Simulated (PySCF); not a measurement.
# C5H14NP2+, a complex of two parts: interaction energy, part 2 of 3

PySCF 2.14.0. Atoms count from 0, parts from 1. The steps go on from the part before.

## Step 5: Counterpoise and decomposition: 2.05 Å

What the job is given:

```
{"job": {"kind": "inter", "xc": "OLYP", "basis": "def2-SVP"}, "charge": 1, "multiplicity": 1, "parts": [{"atoms": "0-7", "charge": 0, "multiplicity": 1}, {"atoms": "8-21", "charge": 1, "multiplicity": 1}]}
C     -1.217605    -0.095670     0.159328
C      0.107021    -0.081144     0.032159
P      1.089734     1.268862     0.705800
P      2.999503     0.871311     0.113883
H     -1.751584     0.694549     0.661041
H     -1.811131    -0.901684    -0.239908
H      0.623450    -0.888091    -0.478909
H      2.829013    -0.304249    -0.609366
C      3.792151     2.855934     3.043630
N      3.877817     3.380387     1.673418
C      2.867411     4.421809     1.439112
C      5.232807     3.863623     1.372453
H      4.505695     2.045472     3.179757
H      2.790573     2.474065     3.232859
H      4.013580     3.645290     3.760783
H      3.666460     2.577899     1.029350
H      1.870889     4.013242     1.599352
H      3.026504     5.255851     2.121689
H      2.931998     4.786943     0.416087
H      5.953731     3.056287     1.487666
H      5.499793     4.672950     2.051446
H      5.284391     4.232520     0.349972
```

Method: OLYP/def2-SVP interaction energy, counterpoise and uncorrected, gas phase.

What it wrote:

```text
part 1, own basis, geometry of the cluster: E = -760.9876651765 (as before)

part 2, own basis, geometry of the cluster
coarse grid: 10520 points
cycle   1  E = -174.5831951022  dE =  3.218e-01  |g| = 4.052e-01  |ddm| = 3.399e+00
cycle   2  E = -174.5422554480  dE =  4.094e-02  |g| = 6.109e-01  |ddm| = 7.745e-01
cycle   3  E = -174.6220256324  dE = -7.977e-02  |g| = 7.330e-02  |ddm| = 4.369e-01
cycle   4  E = -174.6230886979  dE = -1.063e-03  |g| = 2.554e-02  |ddm| = 7.803e-02
cycle   5  E = -174.6232485070  dE = -1.598e-04  |g| = 3.882e-03  |ddm| = 2.663e-02
cycle   6  E = -174.6232524757  dE = -3.969e-06  |g| = 3.402e-04  |ddm| = 4.069e-03
final grid: 98336 points
cycle   7  E = -174.6337833547  dE = -4.246e-05  |g| = 1.158e-02  |ddm| = 4.032e-02
cycle   8  E = -174.6337522476  dE =  3.111e-05  |g| = 1.597e-02  |ddm| = 2.589e-02
cycle   9  E = -174.6338200423  dE = -6.779e-05  |g| = 5.894e-04  |ddm| = 1.481e-02
cycle  10  E = -174.6338201098  dE = -6.757e-08  |g| = 2.666e-04  |ddm| = 6.338e-04
cycle  11  E = -174.6338201243  dE = -1.442e-08  |g| = 5.034e-05  |ddm| = 2.172e-04
cycle  12  E = -174.6338201248  dE = -5.296e-10  |g| = 9.156e-06  |ddm| = 4.899e-05
converged SCF energy = -174.6338201248

part 1, own basis, relaxed alone: E = -760.9883220437 (as before)

part 2, own basis, relaxed alone: E = -174.6343412735 (as before)

cluster
final grid: 166096 points
cycle   1  E = -935.5993318845  dE =  3.325e-03  |g| = 2.784e-01  |ddm| = 1.199e+00
cycle   2  E = -935.3688542570  dE =  2.305e-01  |g| = 7.802e-01  |ddm| = 1.638e+00
cycle   3  E = -935.6233273059  dE = -2.545e-01  |g| = 1.561e-01  |ddm| = 1.258e+00
cycle   4  E = -935.6314773175  dE = -8.150e-03  |g| = 6.862e-02  |ddm| = 3.380e-01
cycle   5  E = -935.6333632279  dE = -1.886e-03  |g| = 2.033e-02  |ddm| = 1.162e-01
cycle   6  E = -935.6334786556  dE = -1.154e-04  |g| = 7.671e-03  |ddm| = 2.876e-02
cycle   7  E = -935.6334955692  dE = -1.691e-05  |g| = 2.037e-03  |ddm| = 8.517e-03
cycle   8  E = -935.6334968927  dE = -1.323e-06  |g| = 3.491e-04  |ddm| = 2.674e-03
cycle   9  E = -935.6334969252  dE = -3.252e-08  |g| = 1.360e-04  |ddm| = 6.284e-04
cycle  10  E = -935.6334969296  dE = -4.439e-09  |g| = 5.135e-05  |ddm| = 1.589e-04
cycle  11  E = -935.6334969304  dE = -7.915e-10  |g| = 7.456e-06  |ddm| = 7.280e-05
converged SCF energy = -935.6334969304

part 1 in the basis of the cluster
final grid: 166096 points
cycle   1  E = -760.9897106449  dE = -2.056e-03  |g| = 4.214e-03  |ddm| = 3.060e-01
cycle   2  E = -760.9897150812  dE = -4.436e-06  |g| = 2.996e-03  |ddm| = 1.657e-02
cycle   3  E = -760.9897153769  dE = -2.957e-07  |g| = 2.848e-03  |ddm| = 7.795e-03
cycle   4  E = -760.9897176120  dE = -2.235e-06  |g| = 1.201e-03  |ddm| = 5.127e-03
cycle   5  E = -760.9897181325  dE = -5.206e-07  |g| = 6.206e-04  |ddm| = 2.557e-03
cycle   6  E = -760.9897182689  dE = -1.364e-07  |g| = 1.494e-04  |ddm| = 8.498e-04
cycle   7  E = -760.9897182753  dE = -6.414e-09  |g| = 4.594e-05  |ddm| = 2.371e-04
cycle   8  E = -760.9897182761  dE = -8.340e-10  |g| = 8.163e-06  |ddm| = 7.489e-05
converged SCF energy = -760.9897182761

part 2 in the basis of the cluster
final grid: 166096 points
cycle   1  E = -174.6343620252  dE = -5.462e-04  |g| = 1.010e-03  |ddm| = 1.443e-01
cycle   2  E = -174.6343622402  dE = -2.149e-07  |g| = 7.595e-04  |ddm| = 2.918e-03
cycle   3  E = -174.6343623231  dE = -8.290e-08  |g| = 4.766e-04  |ddm| = 9.225e-04
cycle   4  E = -174.6343623693  dE = -4.619e-08  |g| = 5.879e-05  |ddm| = 3.534e-04
cycle   5  E = -174.6343623700  dE = -7.473e-10  |g| = 1.222e-05  |ddm| = 5.545e-05
converged SCF energy = -174.6343623700

Interaction energy (kcal/mol)
  counterpoise       -5.909
  uncorrected        -7.547
  dispersion part     0.000
  deformation         0.739
  binding            -5.170

Decomposition of the uncorrected value (kcal/mol)
  electrostatic     -12.424
  Pauli              24.230
  orbital           -19.352
  dispersion          0.000

Charge of each part in the cluster: 0.079 0.921
```

Wall time 69 s (1 thread of Arm Neoverse N1, shared host); peak memory 0.57 GiB.

Counterpoise interaction energy: -5.91 kcal/mol.

## Step 6: Counterpoise and decomposition: 2.16 Å

What the job is given:

```
{"job": {"kind": "inter", "xc": "OLYP", "basis": "def2-SVP"}, "charge": 1, "multiplicity": 1, "parts": [{"atoms": "0-7", "charge": 0, "multiplicity": 1}, {"atoms": "8-21", "charge": 1, "multiplicity": 1}]}
C     -1.217605    -0.095670     0.159328
C      0.107021    -0.081144     0.032159
P      1.089734     1.268862     0.705800
P      2.999503     0.871311     0.113883
H     -1.751584     0.694549     0.661041
H     -1.811131    -0.901684    -0.239908
H      0.623450    -0.888091    -0.478909
H      2.829013    -0.304249    -0.609366
C      3.827254     2.945754     3.091812
N      3.912920     3.470208     1.721600
C      2.902514     4.511629     1.487294
C      5.267910     3.953444     1.420636
H      4.540798     2.135292     3.227939
H      2.825676     2.563886     3.281042
H      4.048683     3.735110     3.808966
H      3.701563     2.667719     1.077533
H      1.905992     4.103062     1.647535
H      3.061607     5.345672     2.169872
H      2.967101     4.876763     0.464269
H      5.988834     3.146107     1.535849
H      5.534896     4.762770     2.099628
H      5.319494     4.322341     0.398154
```

With the program's defaults for keys left out, this is: OLYP/def2-SVP interaction energy, counterpoise and uncorrected, gas phase.

What it wrote:

```text
part 1, own basis, geometry of the cluster: E = -760.9876651765 (as before)

part 2, own basis, geometry of the cluster: E = -174.6338201336 (as before)

part 1, own basis, relaxed alone: E = -760.9883220437 (as before)

part 2, own basis, relaxed alone: E = -174.6343412735 (as before)

cluster
final grid: 166096 points
cycle   1  E = -935.6071714308  dE =  3.369e-03  |g| = 2.553e-01  |ddm| = 1.130e+00
cycle   2  E = -935.4088823847  dE =  1.983e-01  |g| = 7.224e-01  |ddm| = 1.517e+00
cycle   3  E = -935.6272373572  dE = -2.184e-01  |g| = 1.466e-01  |ddm| = 1.165e+00
cycle   4  E = -935.6347733173  dE = -7.536e-03  |g| = 5.821e-02  |ddm| = 3.087e-01
cycle   5  E = -935.6361299286  dE = -1.357e-03  |g| = 1.804e-02  |ddm| = 9.984e-02
cycle   6  E = -935.6362200316  dE = -9.010e-05  |g| = 7.303e-03  |ddm| = 2.589e-02
cycle   7  E = -935.6362354675  dE = -1.544e-05  |g| = 1.705e-03  |ddm| = 7.834e-03
cycle   8  E = -935.6362364396  dE = -9.721e-07  |g| = 2.938e-04  |ddm| = 2.350e-03
cycle   9  E = -935.6362364631  dE = -2.348e-08  |g| = 1.093e-04  |ddm| = 5.324e-04
cycle  10  E = -935.6362364659  dE = -2.800e-09  |g| = 4.243e-05  |ddm| = 1.269e-04
cycle  11  E = -935.6362364664  dE = -5.220e-10  |g| = 6.084e-06  |ddm| = 5.891e-05
converged SCF energy = -935.6362364664

part 1 in the basis of the cluster
final grid: 166096 points
cycle   1  E = -760.9895631172  dE = -1.909e-03  |g| = 3.930e-03  |ddm| = 2.774e-01
cycle   2  E = -760.9895668281  dE = -3.711e-06  |g| = 3.043e-03  |ddm| = 1.606e-02
cycle   3  E = -760.9895674497  dE = -6.216e-07  |g| = 2.751e-03  |ddm| = 7.576e-03
cycle   4  E = -760.9895695572  dE = -2.107e-06  |g| = 1.102e-03  |ddm| = 4.812e-03
cycle   5  E = -760.9895699844  dE = -4.272e-07  |g| = 5.964e-04  |ddm| = 2.387e-03
cycle   6  E = -760.9895701112  dE = -1.268e-07  |g| = 1.409e-04  |ddm| = 8.176e-04
cycle   7  E = -760.9895701171  dE = -5.866e-09  |g| = 4.205e-05  |ddm| = 2.311e-04
cycle   8  E = -760.9895701178  dE = -7.049e-10  |g| = 7.117e-06  |ddm| = 6.683e-05
converged SCF energy = -760.9895701178

part 2 in the basis of the cluster
final grid: 166096 points
cycle   1  E = -174.6343225680  dE = -5.048e-04  |g| = 9.102e-04  |ddm| = 1.335e-01
cycle   2  E = -174.6343227232  dE = -1.552e-07  |g| = 7.059e-04  |ddm| = 2.524e-03
cycle   3  E = -174.6343227980  dE = -7.479e-08  |g| = 4.190e-04  |ddm| = 8.440e-04
cycle   4  E = -174.6343228337  dE = -3.570e-08  |g| = 5.953e-05  |ddm| = 3.176e-04
cycle   5  E = -174.6343228345  dE = -7.498e-10  |g| = 1.295e-05  |ddm| = 5.701e-05
converged SCF energy = -174.6343228345

Interaction energy (kcal/mol)
  counterpoise       -7.746
  uncorrected        -9.265
  dispersion part     0.000
  deformation         0.739
  binding            -7.006

Decomposition of the uncorrected value (kcal/mol)
  electrostatic     -10.815
  Pauli              17.675
  orbital           -16.124
  dispersion          0.000

Charge of each part in the cluster: 0.072 0.928
```

Wall time 59 s (1 thread of Arm Neoverse N1, shared host); peak memory 0.58 GiB.

In short: -7.75 kcal/mol with counterpoise, basis-set superposition error 1.52.

## Step 7: Counterpoise and decomposition: 2.26 Å

What the job is given:

```
{"job": {"kind": "inter", "xc": "OLYP", "basis": "def2-SVP"}, "charge": 1, "multiplicity": 1, "parts": [{"atoms": "0-7", "charge": 0, "multiplicity": 1}, {"atoms": "8-21", "charge": 1, "multiplicity": 1}]}
C     -1.217605    -0.095670     0.159328
C      0.107021    -0.081144     0.032159
P      1.089734     1.268862     0.705800
P      2.999503     0.871311     0.113883
H     -1.751584     0.694549     0.661041
H     -1.811131    -0.901684    -0.239908
H      0.623450    -0.888091    -0.478909
H      2.829013    -0.304249    -0.609366
C      3.862357     3.035574     3.139995
N      3.948023     3.560028     1.769783
C      2.937617     4.601450     1.535477
C      5.303013     4.043264     1.468818
H      4.575901     2.225113     3.276122
H      2.860779     2.653706     3.329224
H      4.083786     3.824930     3.857148
H      3.736666     2.757540     1.125715
H      1.941095     4.192883     1.695717
H      3.096710     5.435492     2.218054
H      3.002204     4.966583     0.512452
H      6.023937     3.235928     1.584031
H      5.569999     4.852591     2.147811
H      5.354597     4.412161     0.446337
```

Method: OLYP/def2-SVP interaction energy, counterpoise and uncorrected, gas phase.

What it wrote:

```text
part 1, own basis, geometry of the cluster: E = -760.9876651765 (as before)

part 2, own basis, geometry of the cluster: E = -174.6338201527 (as before)

part 1, own basis, relaxed alone: E = -760.9883220437 (as before)

part 2, own basis, relaxed alone: E = -174.6343412735 (as before)

cluster
final grid: 166096 points
cycle   1  E = -935.6128437493  dE =  3.361e-03  |g| = 2.359e-01  |ddm| = 1.069e+00
cycle   2  E = -935.4398899722  dE =  1.730e-01  |g| = 6.736e-01  |ddm| = 1.416e+00
cycle   3  E = -935.6299495684  dE = -1.901e-01  |g| = 1.378e-01  |ddm| = 1.087e+00
cycle   4  E = -935.6368158861  dE = -6.866e-03  |g| = 5.030e-02  |ddm| = 2.841e-01
cycle   5  E = -935.6378273886  dE = -1.012e-03  |g| = 1.629e-02  |ddm| = 8.742e-02
cycle   6  E = -935.6379003528  dE = -7.296e-05  |g| = 6.912e-03  |ddm| = 2.354e-02
cycle   7  E = -935.6379141978  dE = -1.385e-05  |g| = 1.464e-03  |ddm| = 7.240e-03
cycle   8  E = -935.6379149490  dE = -7.511e-07  |g| = 2.515e-04  |ddm| = 2.109e-03
cycle   9  E = -935.6379149666  dE = -1.769e-08  |g| = 8.899e-05  |ddm| = 4.614e-04
cycle  10  E = -935.6379149685  dE = -1.812e-09  |g| = 3.561e-05  |ddm| = 1.033e-04
cycle  11  E = -935.6379149688  dE = -3.579e-10  |g| = 5.033e-06  |ddm| = 4.808e-05
converged SCF energy = -935.6379149688

part 1 in the basis of the cluster
final grid: 166096 points
cycle   1  E = -760.9894325306  dE = -1.778e-03  |g| = 3.642e-03  |ddm| = 2.533e-01
cycle   2  E = -760.9894355026  dE = -2.972e-06  |g| = 3.072e-03  |ddm| = 1.554e-02
cycle   3  E = -760.9894364300  dE = -9.274e-07  |g| = 2.626e-03  |ddm| = 7.329e-03
cycle   4  E = -760.9894383703  dE = -1.940e-06  |g| = 1.017e-03  |ddm| = 4.526e-03
cycle   5  E = -760.9894387346  dE = -3.644e-07  |g| = 5.549e-04  |ddm| = 2.210e-03
cycle   6  E = -760.9894388437  dE = -1.090e-07  |g| = 1.311e-04  |ddm| = 7.576e-04
cycle   7  E = -760.9894388489  dE = -5.217e-09  |g| = 3.828e-05  |ddm| = 2.215e-04
cycle   8  E = -760.9894388495  dE = -5.814e-10  |g| = 6.331e-06  |ddm| = 5.958e-05
converged SCF energy = -760.9894388495

part 2 in the basis of the cluster
final grid: 166096 points
cycle   1  E = -174.6342848315  dE = -4.656e-04  |g| = 8.095e-04  |ddm| = 1.225e-01
cycle   2  E = -174.6342849355  dE = -1.040e-07  |g| = 6.833e-04  |ddm| = 2.151e-03
cycle   3  E = -174.6342850134  dE = -7.791e-08  |g| = 3.539e-04  |ddm| = 7.832e-04
cycle   4  E = -174.6342850387  dE = -2.530e-08  |g| = 5.994e-05  |ddm| = 2.757e-04
cycle   5  E = -174.6342850395  dE = -7.627e-10  |g| = 1.359e-05  |ddm| = 5.925e-05
converged SCF energy = -174.6342850395

Interaction energy (kcal/mol)
  counterpoise       -8.905
  uncorrected       -10.317
  dispersion part     0.000
  deformation         0.739
  binding            -8.166

Decomposition of the uncorrected value (kcal/mol)
  electrostatic      -9.557
  Pauli              12.864
  orbital           -13.624
  dispersion          0.000

Charge of each part in the cluster: 0.065 0.935
```

It took 58 s on 1 thread of Arm Neoverse N1, shared host; peak memory 0.58 GiB.

Counterpoise interaction energy: -8.90 kcal/mol.

## Step 8: Counterpoise and decomposition: 2.37 Å

What the job is given:

```
{"job": {"kind": "inter", "xc": "OLYP", "basis": "def2-SVP"}, "charge": 1, "multiplicity": 1, "parts": [{"atoms": "0-7", "charge": 0, "multiplicity": 1}, {"atoms": "8-21", "charge": 1, "multiplicity": 1}]}
C     -1.217605    -0.095670     0.159328
C      0.107021    -0.081144     0.032159
P      1.089734     1.268862     0.705800
P      2.999503     0.871311     0.113883
H     -1.751584     0.694549     0.661041
H     -1.811131    -0.901684    -0.239908
H      0.623450    -0.888091    -0.478909
H      2.829013    -0.304249    -0.609366
C      3.897460     3.125395     3.188177
N      3.983126     3.649849     1.817965
C      2.972720     4.691270     1.583659
C      5.338116     4.133085     1.517001
H      4.611004     2.314933     3.324304
H      2.895882     2.743527     3.377407
H      4.118889     3.914751     3.905331
H      3.771769     2.847360     1.173898
H      1.976198     4.282703     1.743900
H      3.131813     5.525312     2.266237
H      3.037307     5.056404     0.560634
H      6.059040     3.325748     1.632214
H      5.605102     4.942411     2.195993
H      5.389700     4.501982     0.494519
```

With the program's defaults for keys left out, this is: OLYP/def2-SVP interaction energy, counterpoise and uncorrected, gas phase.

What it wrote:

```text
part 1, own basis, geometry of the cluster: E = -760.9876651765 (as before)

part 2, own basis, geometry of the cluster: E = -174.6338201336 (as before)

part 1, own basis, relaxed alone: E = -760.9883220437 (as before)

part 2, own basis, relaxed alone: E = -174.6343412735 (as before)

cluster
final grid: 166096 points
cycle   1  E = -935.6169537814  dE =  3.299e-03  |g| = 2.195e-01  |ddm| = 1.014e+00
cycle   2  E = -935.4643638984  dE =  1.526e-01  |g| = 6.318e-01  |ddm| = 1.329e+00
cycle   3  E = -935.6317650700  dE = -1.674e-01  |g| = 1.297e-01  |ddm| = 1.021e+00
cycle   4  E = -935.6379880697  dE = -6.223e-03  |g| = 4.416e-02  |ddm| = 2.635e-01
cycle   5  E = -935.6387660287  dE = -7.780e-04  |g| = 1.491e-02  |ddm| = 7.771e-02
cycle   6  E = -935.6388267826  dE = -6.075e-05  |g| = 6.515e-03  |ddm| = 2.157e-02
cycle   7  E = -935.6388390659  dE = -1.228e-05  |g| = 1.284e-03  |ddm| = 6.715e-03
cycle   8  E = -935.6388396708  dE = -6.049e-07  |g| = 2.188e-04  |ddm| = 1.926e-03
cycle   9  E = -935.6388396846  dE = -1.381e-08  |g| = 7.333e-05  |ddm| = 4.080e-04
cycle  10  E = -935.6388396859  dE = -1.213e-09  |g| = 3.035e-05  |ddm| = 8.575e-05
cycle  11  E = -935.6388396861  dE = -2.497e-10  |g| = 4.229e-06  |ddm| = 3.954e-05
converged SCF energy = -935.6388396861

part 1 in the basis of the cluster
final grid: 166096 points
cycle   1  E = -760.9893028749  dE = -1.648e-03  |g| = 3.421e-03  |ddm| = 2.335e-01
cycle   2  E = -760.9893052450  dE = -2.370e-06  |g| = 3.069e-03  |ddm| = 1.496e-02
cycle   3  E = -760.9893063546  dE = -1.110e-06  |g| = 2.519e-03  |ddm| = 7.101e-03
cycle   4  E = -760.9893081453  dE = -1.791e-06  |g| = 9.639e-04  |ddm| = 4.315e-03
cycle   5  E = -760.9893084719  dE = -3.266e-07  |g| = 5.303e-04  |ddm| = 2.103e-03
cycle   6  E = -760.9893085713  dE = -9.933e-08  |g| = 1.241e-04  |ddm| = 7.218e-04
cycle   7  E = -760.9893085760  dE = -4.765e-09  |g| = 3.551e-05  |ddm| = 2.143e-04
cycle   8  E = -760.9893085765  dE = -4.993e-10  |g| = 5.746e-06  |ddm| = 5.428e-05
converged SCF energy = -760.9893085765

part 2 in the basis of the cluster
final grid: 166096 points
cycle   1  E = -174.6342449455  dE = -4.249e-04  |g| = 7.236e-04  |ddm| = 1.113e-01
cycle   2  E = -174.6342450151  dE = -6.964e-08  |g| = 6.736e-04  |ddm| = 1.831e-03
cycle   3  E = -174.6342450982  dE = -8.314e-08  |g| = 2.942e-04  |ddm| = 7.338e-04
cycle   4  E = -174.6342451155  dE = -1.727e-08  |g| = 5.903e-05  |ddm| = 2.371e-04
cycle   5  E = -174.6342451163  dE = -7.537e-10  |g| = 1.332e-05  |ddm| = 5.932e-05
converged SCF energy = -174.6342451163

Interaction energy (kcal/mol)
  counterpoise       -9.592
  uncorrected       -10.897
  dispersion part     0.000
  deformation         0.739
  binding            -8.853

Decomposition of the uncorrected value (kcal/mol)
  electrostatic      -8.568
  Pauli               9.335
  orbital           -11.663
  dispersion          0.000

Charge of each part in the cluster: 0.058 0.942
```

Wall time 58 s (1 thread of Arm Neoverse N1, shared host); peak memory 0.58 GiB.

In short: -9.59 kcal/mol with counterpoise, basis-set superposition error 1.30.

[end of part 2 of 3]
